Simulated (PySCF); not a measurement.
# C3H7AlSi: core binding energies at several levels of theory, part 4 of 4

PySCF 2.14.0. Atoms count from 0. Earlier steps stand in the parts before.

### Step 9. X-ray photoelectron lines: SCAN, X2C

What the job is given:

```
{"job": {"kind": "xps", "basis": "def2-TZVP"}, "charge": 0, "multiplicity": 1}
C      1.990394    -2.262957    -1.606807
C      1.550474    -1.637416    -0.653601
Al     0.878528    -0.645051     0.840689
C     -0.943206     0.036340     0.767889
Si    -1.145599     1.703811    -0.071246
H      2.375061    -2.814973    -2.446828
H      1.824789    -0.399227     2.087243
H     -1.347681     0.127813     1.791521
H     -1.571441    -0.685917     0.216199
H     -0.624096     1.655685    -1.473457
H     -0.371033     2.754533     0.663408
H     -2.576475     2.139101    -0.124067
```

Level: delta-SCF UKS SCAN, def2-TZVP on the ionised atom, pcseg-1 elsewhere, spin-free X2C.

The log of the run:

```text
ground state, core basis on atom 0 (C), 130 functions
  cycle   1  E = -651.16872589  |g| = 6.22e-01
  cycle   2  E = -651.04366019  |g| = 8.68e-01
  cycle   3  E = -651.26005341  |g| = 2.37e-01
  cycle   4  E = -651.27468751  |g| = 8.31e-02
  cycle   5  E = -651.27656857  |g| = 1.95e-02
  cycle   6  E = -651.27668117  |g| = 5.97e-03
  cycle   7  E = -651.27669002  |g| = 1.08e-03
  cycle   8  E = -651.27669151  |g| = 3.17e-04
  E(ground) = -651.34523338 Eh
hole in C 1s of atom 0
  cycle   1  E = -640.02519371  |g| = 1.46e+00
  cycle   2  E = -635.49160660  |g| = 2.33e+00
  cycle   3  E = -639.92172928  |g| = 9.27e-01
  cycle   4  E = -640.37612148  |g| = 6.33e-01
  cycle   5  E = -640.52246696  |g| = 3.58e-01
  cycle   6  E = -640.58134932  |g| = 8.72e-02
  cycle   7  E = -640.58622441  |g| = 3.43e-02
  cycle   8  E = -640.58726001  |g| = 1.11e-02
  cycle   9  E = -640.58752922  |g| = 7.55e-03
  cycle  10  E = -640.58770662  |g| = 4.74e-03
  cycle  11  E = -640.58779701  |g| = 1.86e-03
  cycle  12  E = -640.58780282  |g| = 9.59e-04
  cycle  13  E = -640.58780359  |g| = 2.70e-04
  E(ion) = -640.65478743 Eh   <S^2> = 0.8547   hole on atom = 1.000   binding energy = 290.902 eV
ground state, core basis on atom 1 (C), 130 functions
  cycle   1  E = -651.27813212  |g| = 3.77e-02
  cycle   2  E = -651.27545399  |g| = 1.06e-01
  cycle   3  E = -651.27846940  |g| = 7.19e-03
  cycle   4  E = -651.27848720  |g| = 1.65e-03
  cycle   5  E = -651.27848855  |g| = 5.79e-04
  cycle   6  E = -651.27848870  |g| = 1.62e-04
  E(ground) = -651.34674785 Eh
hole in C 1s of atom 1
  cycle   1  E = -640.04927547  |g| = 1.46e+00
  cycle   2  E = -634.53386518  |g| = 2.36e+00
  cycle   3  E = -634.96149332  |g| = 2.27e+00
  cycle   4  E = -640.38504649  |g| = 5.47e-01
  cycle   5  E = -640.20549691  |g| = 9.03e-01
  cycle   6  E = -640.60337636  |g| = 6.18e-02
  cycle   7  E = -640.60531239  |g| = 4.01e-02
  cycle   8  E = -640.60654995  |g| = 1.63e-02
  cycle   9  E = -640.60689568  |g| = 1.05e-02
  cycle  10  E = -640.60714825  |g| = 6.64e-03
  cycle  11  E = -640.60735606  |g| = 3.22e-03
  cycle  12  E = -640.60736836  |g| = 1.42e-03
  cycle  13  E = -640.60737208  |g| = 5.56e-04
  cycle  14  E = -640.60737285  |g| = 2.33e-04
  E(ion) = -640.67426904 Eh   <S^2> = 0.8578   hole on atom = 1.000   binding energy = 290.413 eV
ground state, core basis on atom 2 (Al), 132 functions
  cycle   1  E = -651.29810410  |g| = 4.37e-02
  cycle   2  E = -651.29637404  |g| = 8.68e-02
  cycle   3  E = -651.29825240  |g| = 2.85e-02
  cycle   4  E = -651.29846067  |g| = 1.42e-03
  cycle   5  E = -651.29845989  |g| = 9.34e-04
  cycle   6  E = -651.29846114  |g| = 3.03e-04
  E(ground) = -651.32970954 Eh
hole in Al 1s of atom 2
  cycle   1  E = -592.69116298  |g| = 2.90e+00
  cycle   2  E = -591.83061064  |g| = 1.99e+00
  cycle   3  E = -592.52028866  |g| = 1.21e+00
  cycle   4  E = -593.43486698  |g| = 5.34e-01
  cycle   5  E = -593.56624011  |g| = 2.64e-01
  cycle   6  E = -593.60662017  |g| = 3.97e-02
  cycle   7  E = -593.60766174  |g| = 1.37e-02
  cycle   8  E = -593.60776993  |g| = 6.22e-03
  cycle   9  E = -593.60779811  |g| = 2.54e-03
  cycle  10  E = -593.60780213  |g| = 1.20e-03
  cycle  11  E = -593.60780411  |g| = 5.00e-04
  E(ion) = -593.64368874 Eh   <S^2> = 0.7522   hole on atom = 1.000   binding energy = 1569.717 eV
hole in Al 2p of atom 2
  cycle   1  E = -648.03666872  |g| = 1.05e+00
  cycle   2  E = -647.48804197  |g| = 1.16e+00
  cycle   3  E = -647.96827233  |g| = 7.28e-01
  cycle   4  E = -648.27351704  |g| = 2.54e-01
  cycle   5  E = -648.30451975  |g| = 1.05e-01
  cycle   6  E = -648.31052394  |g| = 2.66e-02
  cycle   7  E = -648.31102145  |g| = 1.10e-02
  cycle   8  E = -648.31111056  |g| = 4.20e-03
  cycle   9  E = -648.31112880  |g| = 2.26e-03
  cycle  10  E = -648.31113843  |g| = 1.53e-03
  cycle  11  E = -648.31115403  |g| = 9.72e-04
  cycle  12  E = -648.31115939  |g| = 5.36e-04
  cycle  13  E = -648.31116078  |g| = 2.67e-04
  E(ion) = -648.35019738 Eh   <S^2> = 0.7604   hole on atom = 1.004   binding energy = 81.077 eV
  2p3/2 = 80.588 eV   2p1/2 = 81.172 eV
ground state, core basis on atom 3 (C), 130 functions
  cycle   1  E = -651.27573646  |g| = 1.48e-02
  cycle   2  E = -651.27570265  |g| = 1.73e-02
  cycle   3  E = -651.27576207  |g| = 8.86e-03
  cycle   4  E = -651.27577962  |g| = 4.59e-03
  cycle   5  E = -651.27578659  |g| = 8.15e-04
  cycle   6  E = -651.27578668  |g| = 1.47e-04
  E(ground) = -651.34305959 Eh
hole in C 1s of atom 3
  cycle   1  E = -640.04727946  |g| = 1.47e+00
  cycle   2  E = -639.32872350  |g| = 1.67e+00
  cycle   3  E = -640.49980579  |g| = 4.71e-01
  cycle   4  E = -640.48469750  |g| = 4.59e-01
  cycle   5  E = -640.61331604  |g| = 9.12e-02
  cycle   6  E = -640.61759565  |g| = 2.62e-02
  cycle   7  E = -640.61804139  |g| = 4.04e-03
  cycle   8  E = -640.61805346  |g| = 1.49e-03
  cycle   9  E = -640.61805637  |g| = 5.93e-04
  cycle  10  E = -640.61805648  |g| = 2.27e-04
  E(ion) = -640.68364297 Eh   <S^2> = 0.7660   hole on atom = 1.000   binding energy = 290.058 eV
ground state, core basis on atom 4 (Si), 132 functions
  cycle   1  E = -651.30001629  |g| = 4.07e-02
  cycle   2  E = -651.30002861  |g| = 2.76e-02
  cycle   3  E = -651.30009202  |g| = 1.34e-02
  cycle   4  E = -651.30013663  |g| = 4.68e-03
  cycle   5  E = -651.30014488  |g| = 9.82e-04
  cycle   6  E = -651.30014134  |g| = 3.90e-04
  E(ground) = -651.32588250 Eh
hole in Si 1s of atom 4
  cycle   1  E = -582.35897363  |g| = 2.95e+00
  cycle   2  E = -577.73004283  |g| = 2.64e+00
  cycle   3  E = -563.99741816  |g| = 3.83e+00
  cycle   4  E = -583.01177699  |g| = 6.02e-01
  cycle   5  E = -583.19703396  |g| = 3.88e-01
  cycle   6  E = -583.20559475  |g| = 3.98e-01
  cycle   7  E = -583.29115482  |g| = 9.06e-02
  cycle   8  E = -583.29526324  |g| = 3.80e-02
  cycle   9  E = -583.29611041  |g| = 7.19e-03
  cycle  10  E = -583.29614121  |g| = 2.59e-03
  cycle  11  E = -583.29614499  |g| = 7.65e-04
  cycle  12  E = -583.29614605  |g| = 1.87e-04
  E(ion) = -583.33009717 Eh   <S^2> = 0.7522   hole on atom = 1.000   binding energy = 1850.260 eV
hole in Si 2p of atom 4
  cycle   1  E = -647.03351090  |g| = 1.18e+00
  cycle   2  E = -646.54549025  |g| = 1.20e+00
  cycle   3  E = -647.24957420  |g| = 3.69e-01
  cycle   4  E = -647.32450342  |g| = 2.11e-01
  cycle   5  E = -647.33002811  |g| = 1.90e-01
  cycle   6  E = -647.35085066  |g| = 2.30e-02
  cycle   7  E = -647.35116238  |g| = 6.02e-03
  cycle   8  E = -647.35118917  |g| = 1.57e-03
  cycle   9  E = -647.35119148  |g| = 5.69e-04
  cycle  10  E = -647.35119051  |g| = 3.35e-04
  E(ion) = -647.38967611 Eh   <S^2> = 0.7520   hole on atom = 1.003   binding energy = 107.110 eV
  2p3/2 = 106.901 eV   2p1/2 = 107.512 eV
```

It took 60 s on 1 thread of Arm Neoverse N1, shared host; peak memory 0.52 GiB.

Binding energies by hole, beside the orbital energy of the ground state; the difference holds orbital relaxation and, for a density functional, its self-interaction error:

```tsv
hole	stands for	environment	ΔSCF (eV; 2p as the shell's mean)	−ε (eV)	⟨S²⟩
C1s on C0	C0	terminal alkyne carbon	290.90 (doubtful)	273.8	0.855
C1s on C1	C1	alkyne carbon	290.41 (doubtful)	273.2	0.858
Al1s on Al2	Al2	aluminium bonded to 2 C, H	1569.72	1519.0	0.752
Al2p on Al2	Al2	aluminium bonded to 2 C, H	80.78	71.0	0.760
C1s on C3	C3	sp3 CH2 bonded to Al and Si	290.06	273.2	0.766
Si1s on Si4	Si4	silicon bonded to C, 3 H	1850.26	1794.2	0.752
Si2p on Si4	Si4	silicon bonded to C, 3 H	107.10	96.2	0.752
```

Doubtful: the ion did not converge, its hole moved, or its ⟨S²⟩ is well above 0.75.

With the spin-orbit splitting: Al2 2p3/2 80.59, 2p1/2 81.17 eV; Si4 2p3/2 106.90, 2p1/2 107.51 eV. The table gives each 2p level as the mean over the whole 2p shell (two parts 2p3/2, one part 2p1/2), which differs a little from the single hole in the log.

### Step 10. Core holes by ΔSCF: SCAN, non-relativistic

The job, as its differences from that of step 9:

```diff
@@ -1,2 +1,2 @@
-{"job": {"kind": "xps", "basis": "def2-TZVP"}, "charge": 0, "multiplicity": 1}
+{"job": {"kind": "xps", "x2c": false}, "charge": 0, "multiplicity": 1}
 C      1.990394    -2.262957    -1.606807
```

With the program's defaults for keys left out, this is: delta-SCF UKS SCAN, pcX-2 on the ionised atom, pcseg-1 elsewhere, non-relativistic.

The log of the run:

```text
ground state, core basis on atom 0 (C), 144 functions
  cycle   1  E = -650.17471475  |g| = 6.28e-01
  cycle   2  E = -650.05291049  |g| = 8.65e-01
  cycle   3  E = -650.26622088  |g| = 2.35e-01
  cycle   4  E = -650.28025267  |g| = 8.93e-02
  cycle   5  E = -650.28239520  |g| = 2.07e-02
  cycle   6  E = -650.28252010  |g| = 6.15e-03
  cycle   7  E = -650.28253123  |g| = 1.07e-03
  cycle   8  E = -650.28253387  |g| = 3.19e-04
  E(ground) = -650.35071782 Eh
hole in C 1s of atom 0
  cycle   1  E = -639.03269954  |g| = 1.50e+00
  cycle   2  E = -634.43393372  |g| = 2.51e+00
  cycle   3  E = -639.07291356  |g| = 8.49e-01
  cycle   4  E = -639.30806387  |g| = 7.81e-01
  cycle   5  E = -639.57649361  |g| = 2.74e-01
  cycle   6  E = -639.60644543  |g| = 9.78e-02
  cycle   7  E = -639.61201481  |g| = 3.28e-02
  cycle   8  E = -639.61301458  |g| = 1.14e-02
  cycle   9  E = -639.61328858  |g| = 7.80e-03
  cycle  10  E = -639.61345419  |g| = 4.39e-03
  cycle  11  E = -639.61351364  |g| = 1.77e-03
  cycle  12  E = -639.61351718  |g| = 8.05e-04
  cycle  13  E = -639.61351774  |g| = 2.55e-04
  E(ion) = -639.68036938 Eh   <S^2> = 0.8651   hole on atom = 1.000   binding energy = 290.355 eV
ground state, core basis on atom 1 (C), 144 functions
  cycle   1  E = -650.28362676  |g| = 5.20e-02
  cycle   2  E = -650.28128394  |g| = 9.95e-02
  cycle   3  E = -650.28370800  |g| = 2.86e-02
  cycle   4  E = -650.28393727  |g| = 3.57e-03
  cycle   5  E = -650.28393988  |g| = 7.43e-04
  cycle   6  E = -650.28394124  |g| = 1.71e-04
  E(ground) = -650.35187317 Eh
hole in C 1s of atom 1
  cycle   1  E = -639.05789417  |g| = 1.50e+00
  cycle   2  E = -633.47085156  |g| = 2.55e+00
  cycle   3  E = -637.64374011  |g| = 1.51e+00
  cycle   4  E = -639.58699012  |g| = 2.21e-01
  cycle   5  E = -639.59981571  |g| = 2.69e-01
  cycle   6  E = -639.62701152  |g| = 1.13e-01
  cycle   7  E = -639.63324388  |g| = 2.61e-02
  cycle   8  E = -639.63392213  |g| = 1.02e-02
  cycle   9  E = -639.63417864  |g| = 6.63e-03
  cycle  10  E = -639.63433188  |g| = 3.98e-03
  cycle  11  E = -639.63435582  |g| = 2.81e-03
  cycle  12  E = -639.63436480  |g| = 8.99e-04
  cycle  13  E = -639.63436396  |g| = 2.89e-04
  E(ion) = -639.70103725 Eh   <S^2> = 0.8663   hole on atom = 1.000   binding energy = 289.824 eV
ground state, core basis on atom 2 (Al), 155 functions
  cycle   1  E = -650.31181823  |g| = 3.76e-02
  cycle   2  E = -650.31043987  |g| = 7.55e-02
  cycle   3  E = -650.31193709  |g| = 2.02e-02
  cycle   4  E = -650.31204352  |g| = 3.75e-03
  cycle   5  E = -650.31204404  |g| = 7.82e-04
  cycle   6  E = -650.31204605  |g| = 1.85e-04
  E(ground) = -650.34374504 Eh
hole in Al 1s of atom 2
  cycle   1  E = -591.84135445  |g| = 3.95e+00
  cycle   2  E = -590.90666386  |g| = 2.28e+00
  cycle   3  E = -591.42552501  |g| = 1.39e+00
  cycle   4  E = -592.55454168  |g| = 6.90e-01
  cycle   5  E = -592.76102878  |g| = 3.66e-01
  cycle   6  E = -592.83914152  |g| = 5.06e-02
  cycle   7  E = -592.84072774  |g| = 1.33e-02
  cycle   8  E = -592.84082378  |g| = 7.25e-03
  cycle   9  E = -592.84085281  |g| = 3.10e-03
  cycle  10  E = -592.84085670  |g| = 9.97e-04
  cycle  11  E = -592.84085815  |g| = 5.95e-04
  cycle  12  E = -592.84085886  |g| = 4.26e-04
  E(ion) = -592.87563143 Eh   <S^2> = 0.7525   hole on atom = 1.000   binding energy = 1563.787 eV
hole in Al 2p of atom 2
  cycle   1  E = -647.05253485  |g| = 1.07e+00
  cycle   2  E = -646.47663064  |g| = 1.23e+00
  cycle   3  E = -647.01642959  |g| = 7.02e-01
  cycle   4  E = -647.29308583  |g| = 2.67e-01
  cycle   5  E = -647.32499169  |g| = 1.16e-01
  cycle   6  E = -647.33228098  |g| = 2.96e-02
  cycle   7  E = -647.33287954  |g| = 1.25e-02
  cycle   8  E = -647.33298560  |g| = 5.61e-03
  cycle   9  E = -647.33301123  |g| = 2.41e-03
  cycle  10  E = -647.33302035  |g| = 1.52e-03
  cycle  11  E = -647.33303267  |g| = 1.01e-03
  cycle  12  E = -647.33303993  |g| = 5.59e-04
  cycle  13  E = -647.33304144  |g| = 2.71e-04
  E(ion) = -647.37204183 Eh   <S^2> = 0.7606   hole on atom = 1.003   binding energy = 80.864 eV
  2p3/2 = 80.386 eV   2p1/2 = 80.963 eV
ground state, core basis on atom 3 (C), 144 functions
  cycle   1  E = -650.28102871  |g| = 4.03e-02
  cycle   2  E = -650.28098091  |g| = 1.98e-02
  cycle   3  E = -650.28091153  |g| = 2.49e-02
  cycle   4  E = -650.28105719  |g| = 1.00e-02
  cycle   5  E = -650.28108694  |g| = 1.30e-03
  cycle   6  E = -650.28108751  |g| = 1.68e-04
  E(ground) = -650.34812557 Eh
hole in C 1s of atom 3
  cycle   1  E = -639.05621726  |g| = 1.51e+00
  cycle   2  E = -638.28545322  |g| = 1.84e+00
  cycle   3  E = -639.55836743  |g| = 4.11e-01
  cycle   4  E = -639.50609341  |g| = 4.65e-01
  cycle   5  E = -639.63953446  |g| = 9.45e-02
  cycle   6  E = -639.64387086  |g| = 2.59e-02
  cycle   7  E = -639.64428248  |g| = 6.70e-03
  cycle   8  E = -639.64431370  |g| = 1.49e-03
  cycle   9  E = -639.64431468  |g| = 6.61e-04
  cycle  10  E = -639.64431563  |g| = 2.24e-04
  E(ion) = -639.70990274 Eh   <S^2> = 0.7674   hole on atom = 1.000   binding energy = 289.481 eV
ground state, core basis on atom 4 (Si), 155 functions
  cycle   1  E = -650.31635477  |g| = 2.31e-02
  cycle   2  E = -650.31636111  |g| = 1.10e-02
  cycle   3  E = -650.31634415  |g| = 1.27e-02
  cycle   4  E = -650.31637791  |g| = 6.42e-03
  cycle   5  E = -650.31638922  |g| = 8.33e-04
  cycle   6  E = -650.31639019  |g| = 1.47e-04
  E(ground) = -650.34270563 Eh
hole in Si 1s of atom 4
  cycle   1  E = -581.56302656  |g| = 4.32e+00
  cycle   2  E = -579.97809956  |g| = 2.58e+00
  cycle   3  E = -572.08139654  |g| = 2.88e+00
  cycle   4  E = -582.54100900  |g| = 3.44e-01
  cycle   5  E = -582.56449285  |g| = 2.96e-01
  cycle   6  E = -582.59934399  |g| = 1.69e-01
  cycle   7  E = -582.61367798  |g| = 5.12e-02
  cycle   8  E = -582.61520245  |g| = 1.49e-02
  cycle   9  E = -582.61532152  |g| = 6.76e-03
  cycle  10  E = -582.61534832  |g| = 1.21e-03
  cycle  11  E = -582.61534788  |g| = 3.30e-04
  E(ion) = -582.64874167 Eh   <S^2> = 0.7524   hole on atom = 1.000   binding energy = 1842.047 eV
hole in Si 2p of atom 4
  cycle   1  E = -646.05391275  |g| = 1.22e+00
  cycle   2  E = -645.76343320  |g| = 1.17e+00
  cycle   3  E = -646.31110313  |g| = 3.07e-01
  cycle   4  E = -646.34982370  |g| = 2.13e-01
  cycle   5  E = -646.36383804  |g| = 1.49e-01
  cycle   6  E = -646.37661271  |g| = 2.11e-02
  cycle   7  E = -646.37685712  |g| = 6.85e-03
  cycle   8  E = -646.37688362  |g| = 2.37e-03
  cycle   9  E = -646.37688644  |g| = 1.12e-03
  cycle  10  E = -646.37688625  |g| = 2.78e-04
  E(ion) = -646.41490268 Eh   <S^2> = 0.7523   hole on atom = 1.002   binding energy = 106.881 eV
  2p3/2 = 106.671 eV   2p1/2 = 107.287 eV
```

Run time: 62 s. Hardware: 1 thread of Arm Neoverse N1, shared host; peak memory 0.52 GiB.

Binding energies by hole, beside the orbital energy of the ground state; the difference holds orbital relaxation and, for a density functional, its self-interaction error:

```tsv
hole	stands for	environment	ΔSCF (eV; 2p as the shell's mean)	−ε (eV)	⟨S²⟩
C1s on C0	C0	terminal alkyne carbon	290.35 (doubtful)	273.8	0.865
C1s on C1	C1	alkyne carbon	289.82 (doubtful)	273.1	0.866
Al1s on Al2	Al2	aluminium bonded to 2 C, H	1563.79	1515.3	0.752
Al2p on Al2	Al2	aluminium bonded to 2 C, H	80.58	70.9	0.761
C1s on C3	C3	sp3 CH2 bonded to Al and Si	289.48	273.1	0.767
Si1s on Si4	Si4	silicon bonded to C, 3 H	1842.05	1789.1	0.752
Si2p on Si4	Si4	silicon bonded to C, 3 H	106.88	96.1	0.752
```

Doubtful: the ion did not converge, its hole moved, or its ⟨S²⟩ is well above 0.75.

With the spin-orbit splitting: Al2 2p3/2 80.39, 2p1/2 80.96 eV; Si4 2p3/2 106.67, 2p1/2 107.29 eV. The table gives each 2p level as the mean over the whole 2p shell (two parts 2p3/2, one part 2p1/2), which differs a little from the single hole in the log.

### Step 11. Results

This closing draws on all 4 parts.

| quantity | value |
| --- | --- |
| point group | C1 |
| rotational constants (main isotopes) | 6.15, 1.32, 1.17 GHz |
| Al1s binding energies, SCAN/pcX-2 | Al2 1566.95 eV |
| Al2p binding energies, SCAN/pcX-2 | Al2 80.53 eV |
| C1s binding energies, SCAN/pcX-2 (standing for 1 of 3 atoms) | C3 289.59 eV |
| Si1s binding energies, SCAN/pcX-2 | Si4 1846.40 eV |
| Si2p binding energies, SCAN/pcX-2 | Si4 106.83 eV |
| C1s binding energies, B3LYP/pcX-2 | C0 290.62, C1 290.08, C3 289.62 eV |
| Al1s binding energies, B3LYP/pcX-2 | Al2 1565.87 eV |
| Al2p binding energies, B3LYP/pcX-2 | Al2 80.68 eV |
| Si1s binding energies, B3LYP/pcX-2 | Si4 1845.06 eV |
| Si2p binding energies, B3LYP/pcX-2 | Si4 106.81 eV |
| C1s binding energies, PBE0/pcX-2 | C0 290.07, C1 289.56, C3 289.16 eV |
| Al1s binding energies, PBE0/pcX-2 | Al2 1565.06 eV |
| Al2p binding energies, PBE0/pcX-2 | Al2 80.40 eV |
| Si1s binding energies, PBE0/pcX-2 | Si4 1844.21 eV |
| Si2p binding energies, PBE0/pcX-2 | Si4 106.47 eV |
| C1s binding energies, PBE/pcX-2 | C0 289.64, C1 289.17, C3 288.83 eV |
| Al1s binding energies, PBE/pcX-2 | Al2 1564.02 eV |
| Al2p binding energies, PBE/pcX-2 | Al2 80.10 eV |
| Si1s binding energies, PBE/pcX-2 | Si4 1843.08 eV |
| Si2p binding energies, PBE/pcX-2 | Si4 106.17 eV |
| Al1s binding energies, HF/pcX-2 | Al2 1567.55 eV |
| Al2p binding energies, HF/pcX-2 | Al2 79.91 eV |
| C1s binding energies, HF/pcX-2 (standing for 1 of 3 atoms) | C3 289.25 eV |
| Si1s binding energies, HF/pcX-2 | Si4 1847.27 eV |
| Si2p binding energies, HF/pcX-2 | Si4 106.26 eV |
| Al1s binding energies, SCAN/pcX-1 | Al2 1567.00 eV |
| Al2p binding energies, SCAN/pcX-1 | Al2 80.64 eV |
| C1s binding energies, SCAN/pcX-1 (standing for 1 of 3 atoms) | C3 289.59 eV |
| Si1s binding energies, SCAN/pcX-1 | Si4 1846.46 eV |
| Si2p binding energies, SCAN/pcX-1 | Si4 106.99 eV |
| Al1s binding energies, SCAN/def2-TZVP | Al2 1569.72 eV |
| Al2p binding energies, SCAN/def2-TZVP | Al2 80.78 eV |
| C1s binding energies, SCAN/def2-TZVP (standing for 1 of 3 atoms) | C3 290.06 eV |
| Si1s binding energies, SCAN/def2-TZVP | Si4 1850.26 eV |
| Si2p binding energies, SCAN/def2-TZVP | Si4 107.10 eV |
| Al1s binding energies, SCAN/pcX-2, non-relativistic | Al2 1563.79 eV |
| Al2p binding energies, SCAN/pcX-2, non-relativistic | Al2 80.58 eV |
| C1s binding energies, SCAN/pcX-2, non-relativistic (standing for 1 of 3 atoms) | C3 289.48 eV |
| Si1s binding energies, SCAN/pcX-2, non-relativistic | Si4 1842.05 eV |
| Si2p binding energies, SCAN/pcX-2, non-relativistic | Si4 106.88 eV |

What this shows: Single values in the summary come from the first sound run of each kind (SCAN/pcX-2), which need not be the best level. The start of the PBE0/def2-SVP relaxation was shaken at random by about 0.01 Å, so part of the energy gained, and of the first lengths quoted, undoes that. Over 23 steps the energy fell by 0.231 eV; of the close pairs, C0–H5 changed most, 1.023 to 1.076 Å. At B3LYP/pcX-2: C0 (terminal alkyne carbon) binds its C1s electron 1.00 eV more tightly than C3 (sp3 CH2 bonded to Al and Si). At PBE0/pcX-2: C0 (terminal alkyne carbon) binds its C1s electron 0.90 eV more tightly than C3 (sp3 CH2 bonded to Al and Si). At PBE/pcX-2: The C1s levels kept as sound span 0.81 eV, from C3 (sp3 CH2 bonded to Al and Si) up to C0 (terminal alkyne carbon).
